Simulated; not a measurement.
**C₂H₆AlCl with the probe Mg2+: a probe moved round a molecule**

A grid of calculations on C₂H₆AlCl (SMILES C[CH]([AlH2])Cl) with the probe Mg2+, to see where the energy is lowest and how it rises around there.

The runs use an electronic-structure code; RKS PBE-D4/def2-SVP.

## 1. Starting geometry

SMILES `C[CH]([AlH2])Cl`, 10 atoms, charge 0, spin multiplicity 1.

Atoms are counted from 1 here; the program's logs count them from 0.

Bond lengths: C1–C2 1.507 Å, C1–H5 1.111 Å, C1–H6 1.109 Å, C1–H7 1.113 Å, C2–Al3 1.988 Å, C2–Cl4 1.942 Å, C2–H8 1.108 Å, Al3–Cl4 2.451 Å, Al3–H9 1.600 Å, Al3–H10 1.596 Å. Angles: C2–C1–H5 113.7°, C2–C1–H6 112.4°, C2–C1–H7 107.0°, H5–C1–H6 108.7°, H5–C1–H7 107.4°, H6–C1–H7 107.3°, C1–C2–Al3 124.9°, C1–C2–Cl4 109.9°, C1–C2–H8 113.1°, Al3–C2–Cl4 77.2°, Al3–C2–H8 118.7°, Cl4–C2–H8 102.1°, C2–Al3–Cl4 50.6°, C2–Al3–H9 116.4°, C2–Al3–H10 119.0°, Cl4–Al3–H9 109.2°, Cl4–Al3–H10 109.8°, H9–Al3–H10 124.3° and more.

As a file:

```xyz
10

C    -1.0671    0.9159    0.1206
C     0.0544    0.1625   -0.5477
Al    1.4203   -0.9235    0.4056
Cl   -0.5044   -1.6587   -0.9226
H    -1.9847    0.9927   -0.5007
H    -1.3386    0.4845    1.1051
H    -0.7015    1.9510    0.3020
H     0.2913    0.5449   -1.5599
H     1.1378   -1.2224    1.9514
H     2.7754   -1.2980   -0.3508
```

This geometry comes from a loose relaxation at PBE in a small basis, which is not shown.

## 2. Geometry optimisation

input.yaml reads:

```yaml
crystal:
  periodic: [false, false, false]
  atoms:
    - { symbol: C, position_ang: [-1.067065, 0.91586, 0.120574] }
    - { symbol: C, position_ang: [0.054402, 0.162523, -0.547743] }
    - { symbol: Al, position_ang: [1.420281, -0.923543, 0.405563] }
    - { symbol: Cl, position_ang: [-0.504386, -1.658662, -0.922587] }
    - { symbol: H, position_ang: [-1.984686, 0.992682, -0.500719] }
    - { symbol: H, position_ang: [-1.338564, 0.484494, 1.105062] }
    - { symbol: H, position_ang: [-0.70152, 1.950972, 0.302036] }
    - { symbol: H, position_ang: [0.291301, 0.544941, -1.559885] }
    - { symbol: H, position_ang: [1.137844, -1.222423, 1.9514] }
    - { symbol: H, position_ang: [2.775393, -1.298046, -0.350801] }
basis:
  gaussian: { orbitals: def2-SVP }
hamiltonian:
  xc: pbe
  dispersion: d4
output:
  forces: true
relax:
  f_tol: 0.003
  max_steps: 120
```

Launch:

```console
$ dft run input.yaml --threads 1 --pin off --max-ram 2560MiB --backend cpu --events-out ev --progress --plain --runs-dir out
```

The program printed:

```text
Warning: RAYON_NUM_THREADS=1 ignored (pool sized by the plan → 1); use --threads N
The last accepted step is kept in <dir> (removed where the run ends without a failure and the disk answers)
Engine: dft, aarch64-unknown-linux-gnu
Functional definition: PBE
  parameter kappa = 0.804
  parameter beta = 0.06672455060314922
  exchange = pbe_x(kappa = kappa, mu = beta*pi^2/3)
  correlation = pbe_c(beta = beta)
1052 factors; their error is unknown
mean field evaluation 1: about -21261.9769 eV, gradient 6.0e1 eV
mean field evaluation 2: about -21241.5239 eV, gradient 1.0e2 eV
mean field evaluation 4: about -21271.3955 eV, gradient 7.5e0 eV
mean field evaluation 8: about -21271.5395 eV, gradient 2.9e-1 eV
mean field evaluation 16: about -21271.4860 eV, gradient 8.1e-4 eV
mean field -21271.48598140 eV, -781.7126914856 hartree, gradient 3.0e-5 eV, S^2 0.000000; 0 other end points of the search recorded, 0 dependent functions left out
the calculation of the forces begins
reference -21271.48602081 eV, -781.7126929339 hartree; 24, 24 occupied and 70, 70 virtual orbitals, 1052 factors
relax step   1: F+E_penalty+E_count = -21271.69403014 eV  Δ(F+E_penalty+E_count) = +0.000e0 eV  max|allowed force component| = 2.608e-2 eV/Å  Δτ_max = 0.0000 Å  (28 SCF iters, accepted)
these checks for a lower state are left out or cut short: starts, cluster_reference, orbital_swaps, neighbouring_geometries, increment
1052 factors; their error is unknown
mean field -21271.48611163 eV, -781.7126962711 hartree, gradient 9.7e-6 eV, S^2 0.000000; 0 other end points of the search recorded, 0 dependent functions left out
the calculation of the forces begins
reference -21271.48615102 eV, -781.7126977189 hartree; 24, 24 occupied and 70, 70 virtual orbitals, 1052 factors
relax step   2: F+E_penalty+E_count = -21271.69420448 eV  Δ(F+E_penalty+E_count) = -1.743e-4 eV  max|allowed force component| = 1.354e-2 eV/Å  Δτ_max = 0.0060 Å  (23 SCF iters, accepted)
these checks for a lower state are left out or cut short: starts, cluster_reference, orbital_swaps, neighbouring_geometries, increment
1052 factors; their error is unknown
mean field -21271.48617490 eV, -781.7126985965 hartree, gradient 9.8e-6 eV, S^2 0.000000; 0 other end points of the search recorded, 0 dependent functions left out
the calculation of the forces begins
reference -21271.48621429 eV, -781.7127000441 hartree; 24, 24 occupied and 70, 70 virtual orbitals, 1052 factors
relax step   3: F+E_penalty+E_count = -21271.69424118 eV  Δ(F+E_penalty+E_count) = -3.670e-5 eV  max|allowed force component| = 4.451e-3 eV/Å  Δτ_max = 0.0028 Å  (22 SCF iters, accepted)
these checks for a lower state are left out or cut short: starts, cluster_reference, orbital_swaps, neighbouring_geometries, increment
1052 factors; their error is unknown
mean field evaluation 32: about -21271.5376 eV, gradient 2.4e-1 eV
mean field -21271.48622892 eV, -781.7127005816 hartree, gradient 1.6e-5 eV, S^2 0.000000; 0 other end points of the search recorded, 0 dependent functions left out
the calculation of the forces begins
reference -21271.48626831 eV, -781.7127020291 hartree; 24, 24 occupied and 70, 70 virtual orbitals, 1052 factors
relax step   4: F+E_penalty+E_count = -21271.69426027 eV  Δ(F+E_penalty+E_count) = -1.909e-5 eV  max|allowed force component| = 5.705e-3 eV/Å  Δτ_max = 0.0041 Å  (22 SCF iters, accepted)
these checks for a lower state are left out or cut short: starts, cluster_reference, orbital_swaps, neighbouring_geometries, increment
1052 factors; their error is unknown
mean field -21271.48623941 eV, -781.7127009670 hartree, gradient 1.1e-5 eV, S^2 0.000000; 0 other end points of the search recorded, 0 dependent functions left out
the calculation of the forces begins
reference -21271.48627880 eV, -781.7127024145 hartree; 24, 24 occupied and 70, 70 virtual orbitals, 1052 factors
relax step   5: F+E_penalty+E_count = -21271.69426302 eV  Δ(F+E_penalty+E_count) = -2.745e-6 eV  max|allowed force component| = 2.606e-3 eV/Å  Δτ_max = 0.0024 Å  (21 SCF iters, accepted)
1052 factors; their error is unknown
mean field evaluation 64: about -21271.4862 eV, gradient 2.9e-5 eV
mean field -21271.48623941 eV, -781.7127009670 hartree, gradient 1.1e-5 eV, S^2 0.000000; 1 other end points of the search recorded, 0 dependent functions left out
the calculation of the forces begins
reference -21271.48627880 eV, -781.7127024145 hartree; 24, 24 occupied and 70, 70 virtual orbitals, 1052 factors
Total energy: -21271.69430240 eV, -781.7203471410 hartree
Atom 0 at    -1.068612     0.917139     0.118773 Å, force    -0.002606    -0.001380    -0.000096 eV/Å
Atom 1 at     0.055008     0.162286    -0.543693 Å, force    -0.002042    -0.001548     0.001943 eV/Å
Atom 2 at     1.425085    -0.919672     0.408421 Å, force     0.001879    -0.000360    -0.000947 eV/Å
Atom 3 at    -0.506994    -1.657845    -0.915362 Å, force     0.000621     0.001016    -0.001092 eV/Å
Atom 4 at    -1.981467     0.997672    -0.508810 Å, force     0.002167     0.000365     0.000677 eV/Å
Atom 5 at    -1.348511     0.482530     1.099250 Å, force     0.000447     0.000642    -0.000223 eV/Å
Atom 6 at    -0.703515     1.950817     0.307760 Å, force     0.000023     0.001219     0.000317 eV/Å
Atom 7 at     0.293721     0.540977    -1.556731 Å, force     0.000770    -0.000923    -0.000707 eV/Å
Atom 8 at     1.145086    -1.226013     1.951810 Å, force    -0.000144     0.000829    -0.000627 eV/Å
Atom 9 at     2.773199    -1.299093    -0.358517 Å, force    -0.001114     0.000140     0.000755 eV/Å
Dipole moment:    -0.187250     0.376767    -0.085198 e Å
```

It took 31 s on 1 thread of Arm Neoverse N1, shared host; peak memory 0.12 GiB.

Step by step:

```csv
step,energy from step 1 (eV),largest force component (eV/Å)
1,0.0000,0.0261
2,-0.0002,0.0135
3,-0.0002,0.0045
4,-0.0002,0.0057
5,-0.0002,0.0026
```

Close pairs (by a distance rule), those that changed most:

```csv
bond,before (Å),after (Å),change (Å)
Al3–Cl4,2.451,2.456,+0.004
Al3–H9,1.600,1.598,-0.001
C2–Cl4,1.942,1.941,-0.001
Al3–H10,1.596,1.597,+0.000
C1–H7,1.113,1.112,-0.000
C1–C2,1.507,1.507,-0.000
C1–H6,1.109,1.108,-0.000
C1–H5,1.111,1.111,-0.000
```

## 3. The part Mg (+2) alone, at the geometry typed

input.yaml reads:

```yaml
crystal:
  periodic: [false, false, false]
  atoms:
    - { symbol: Mg, position_ang: [0.0, 0.0, 0.0] }
total_charge: 2
basis:
  gaussian: { orbitals: def2-SVP }
hamiltonian:
  xc: pbe
```

Launch:

```console
$ dft run input.yaml --threads 1 --pin off --max-ram 2560MiB --backend cpu --events-out ev --progress --plain --runs-dir out
```

The program printed:

```text
Warning: RAYON_NUM_THREADS=1 ignored (pool sized by the plan → 1); use --threads N
[... 6 set-up lines as earlier in the session ...]
160 factors; their error is unknown
mean field evaluation 1: about -5415.9470 eV, gradient 2.5e-1 eV
mean field evaluation 2: about -5415.9471 eV, gradient 5.7e-2 eV
mean field evaluation 4: about -5415.9332 eV, gradient 4.3e-5 eV
mean field -5415.93324744 eV, -199.0318757921 hartree, gradient 4.3e-5 eV, S^2 0.000000; 0 other end points of the search recorded, 0 dependent functions left out
reference -5415.93326158 eV, -199.0318763116 hartree; 5, 5 occupied and 13, 13 virtual orbitals, 160 factors
Total energy: -5415.93326158 eV, -199.0318763116 hartree
```

Wall time 0.26 s (1 thread of Arm Neoverse N1, shared host); peak memory 0.062 GiB.

## 4. The grid

The probe is moved over the molecule's main plane (x and y are the axes of that plane, centred on the molecule).

The axes are (1) x of the probe's Mg atom: 11 values from −5.60 Å; (2) y of the probe's Mg atom: 9 values from −4.48 Å.

Nothing else is relaxed (molecule and probe rigid). Energies count from molecule and probe far apart, each relaxed in its own basis (no counterpoise correction). Points are written as (first, second).

The probe Mg2+ moves over a plane: the molecule's main plane. The molecule is turned into the frame of its main axes, as the inputs below show.

Of the runs on the grid, 3 are shown in the steps below; the others differ only in the two coordinates.

(Continued in part 2 of 2.)
